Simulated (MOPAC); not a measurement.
# CHBClFO (SMILES FC1OB1Cl) at PM6

Aim: the vertical ionisation energy of CHBClFO at PM6, from 2 runs. 

The results are computed with MOPAC 23.2.5.

19 further runs of the same task are left out: 19 set aside as unsound or not needed.

## Step 1: The system as given

CHBClFO: 6 atoms, total charge 0, spin state singlet. SMILES: `FC1OB1Cl`. The shape was relaxed beforehand at PM6.

Bond lengths: F1–C2 1.333 Å, C2–B4 1.566 Å, O3–B4 1.366 Å, B4–Cl5 1.681 Å, C2–H6 1.085 Å. Angles: F1–C2–B4 115.2°, C2–B4–O3 62.8°, C2–B4–Cl5 152.9°, O3–B4–Cl5 144.3°, F1–C2–H6 112.7°, B4–C2–H6 132.2°. A long bond or contact: C2–O3 1.537 Å.

## Step 2: The harmonic vibrations at PM6

Input file calc.mop:

```
PM6 THERMO FORCE AUX(PRECISION=6) THREADS=1
PM6 frequencies

F     -0.280967 1    -1.591796 1     0.588502 1
C     -0.054724 1    -0.279351 1     0.655335 1
O      1.130213 1    -0.018218 1    -0.288822 1
B     -0.070911 1     0.469926 1    -0.720160 1
Cl    -0.839190 1     1.306942 1    -1.959611 1
H      0.131206 1     0.061612 1     1.668350 1
```

On the command line:

```bash
mopac calc.mop
```

calc.out:

```text
MOPAC v23.2.5
PM6 CALCULATION RESULTS
[...]
           Empirical Formula: C H O F B Cl  =     6 atoms
      MOLECULAR POINT GROUP   :   C1
[...]
 DIPOLE           X         Y         Z       TOTAL
 POINT-CHG.     1.644    -1.900     1.224     2.795
 HYBRID        -0.323     0.704    -0.511     0.928
 SUM            1.321    -1.196     0.713     1.920
          GRADIENT NORM =   0.01111
[...]
          ZERO POINT ENERGY      16.151 KCAL/MOL
[...]
 FREQUENCY           147.38         C 2 -- B 4         +30.0% (218.1%)      1.2%
[...]
 FREQUENCY           260.01         C 2 -- O 3         +26.1% (193.4%)      1.7%
[...]
 FREQUENCY          1169.97         C 2 -- H 6         +89.3% ( 94.6%)      1.1%
[...]
 FREQUENCY          1264.55         F 1 -- C 2         +40.3% ( 96.8%)     99.0%
[...]
 FREQUENCY          1618.02         O 3 -- B 4         +32.1% ( 83.9%)     94.7%
[...]
 FREQUENCY          2697.79         C 2 -- H 6         +97.2% (100.0%)     99.9%
[...]
   TEMP. (K)   PARTITION FUNCTION   H.O.F.    ENTHALPY  HEAT CAPACITY ENTROPY
                                   KCAL/MOL   CAL/MOLE    CAL/K/MOL  CAL/K/MOL
 298.00  VIB.     0.4100D+01                  1310.4293     9.5756     7.2014
         ROT.     0.1231D+06                   888.2803     2.9808    26.2728
         INT.     0.5049D+06                  2198.7096    12.5564    33.4743
         TRA.     0.8850D+27                  1480.4672     4.9680    39.5402
         TOT.                     -105.488    3679.1768    17.5245    73.0144
 200.00  VIB.     0.2046D+01                   525.9626     6.3427     4.0522
         ROT.     0.6770D+05                   596.1613     2.9808    25.0841
[...]
           FORCE CONSTANT IN CARTESIAN COORDINATES (Millidynes/A)
    ATOM   CHEMICAL       X               Y               Z
   NUMBER   SYMBOL  FORCE CONSTANT  FORCE CONSTANT  FORCE CONSTANT
      1       F        7.548252        0.623868        0.466617
      2       C        8.107330        4.938131        5.648658
      3       O        0.988462        5.346217        4.946825
      4       B        2.452875        2.732606       10.534385
      5      Cl        0.714129        0.181066        3.818830
      6       H        1.262538        1.535394        2.467792
[...]
 * JOB ENDED NORMALLY *
[...]
```

Wall time 0.12 s (1 thread of Arm Neoverse V2, shared host).

## Step 3: The doublet cation: a single-point energy at PM6

Input file run.mop:

```
PM6 UHF 1SCF DOUBLET DISP CHARGE=1 AUX(PRECISION=6) T=10M THREADS=1
PM6 energy

F     -0.280967 +1    -1.591796 +1     0.588502 +1
C     -0.054724 +1    -0.279351 +1     0.655335 +1
O      1.130213 +1    -0.018218 +1    -0.288822 +1
B     -0.070911 +1     0.469926 +1    -0.720160 +1
Cl    -0.839190 +1     1.306942 +1    -1.959611 +1
H      0.131206 +1     0.061612 +1     1.668350 +1
```

On the command line:

```bash
mopac run.mop
```

run.out:

```text
MOPAC v23.2.5
PM6 CALCULATION RESULTS
[...]
           Empirical Formula: C H O F B Cl  =     6 atoms
      MOLECULAR POINT GROUP   :   C1
[...]
     SCF FIELD WAS ACHIEVED
[...]
                              SUM =        136.01322 KCAL/MOL = FINAL HEAT OF FORMATION
          TOTAL ENERGY            =      -1198.49466 EV
          ELECTRONIC ENERGY       =      -2963.24546 EV
          CORE-CORE REPULSION     =       1764.75080 EV
          COSMO AREA              =        107.54 SQUARE ANGSTROMS
          COSMO VOLUME            =         90.79 CUBIC ANGSTROMS
          IONIZATION POTENTIAL    =         17.394768 EV
          ALPHA SOMO LUMO (EV)    =        -17.395 -7.196
          BETA  SOMO LUMO (EV)    =        -17.436-10.143
          NO. OF ALPHA ELECTRONS  =         14
          NO. OF BETA  ELECTRONS  =         13
          MOLECULAR WEIGHT        =         94.2797         POINT GROUP:  C1
[...]
                             CARTESIAN COORDINATES
   1    F       -0.280967000    -1.591796000     0.588502000
   2    C       -0.054724000    -0.279351000     0.655335000
   3    O        1.130213000    -0.018218000    -0.288822000
   4    B       -0.070911000     0.469926000    -0.720160000
   5   Cl       -0.839190000     1.306942000    -1.959611000
   6    H        0.131206000     0.061612000     1.668350000
           Empirical Formula: C H O F B Cl  =     6 atoms
      MOLECULAR POINT GROUP   :   C1
[...]
              NET ATOMIC CHARGES AND DIPOLE CONTRIBUTIONS
  ATOM NO.   TYPE          CHARGE      No. of ELECS.   s-Pop       p-Pop       d-Pop
    1          F          -0.018232        7.0182     1.97250     5.04573
    2          C           0.200166        3.7998     1.23078     2.56906
    3          O          -0.198547        6.1985     1.85912     4.33942
    4          B           0.497536        2.5025     0.93993     1.56254
    5         Cl           0.275267        6.7247     1.99205     4.72951     0.00318
    6          H           0.243810        0.7562     0.75619
 DIPOLE           X         Y         Z       TOTAL
 POINT-CHG.    -1.299     1.915     1.611     2.820
 HYBRID         0.391    -0.342    -0.114     0.532
 SUM           -0.908     1.574     1.497     2.354
[...]
                    (S**2)  =    0.763961
[...]
 * JOB ENDED NORMALLY *
[...]
```

Wall time 0.04 s (1 thread of Arm Neoverse V2, shared host).

## Step 4: Summary of results

Level: PM6.

| quantity | value |
| --- | --- |
| run 2, PM6: heat of formation | -105.5 kcal/mol |
| run 2, PM6: lowest harmonic wavenumber | 147 cm⁻¹ |
| run 2, PM6: highest harmonic wavenumber | 2698 cm⁻¹ |
| run 2, PM6: zero-point energy | 67.6 kJ/mol |
| doublet cation: total energy | -44.04387 Eh |
| doublet cation: HOMO energy (over α and β) | -17.39 eV |
| doublet cation: heat of formation | 136.0 kcal/mol |
| doublet cation: ⟨S²⟩ | 0.764 |
| vertical ionisation energy (to the doublet cation) | 10.472 eV |

In words: The vertical ionisation energy comes to 10.47 eV (242 kcal/mol). All 12 modes (run 2, PM6) are real, so the shape is a minimum at this level.
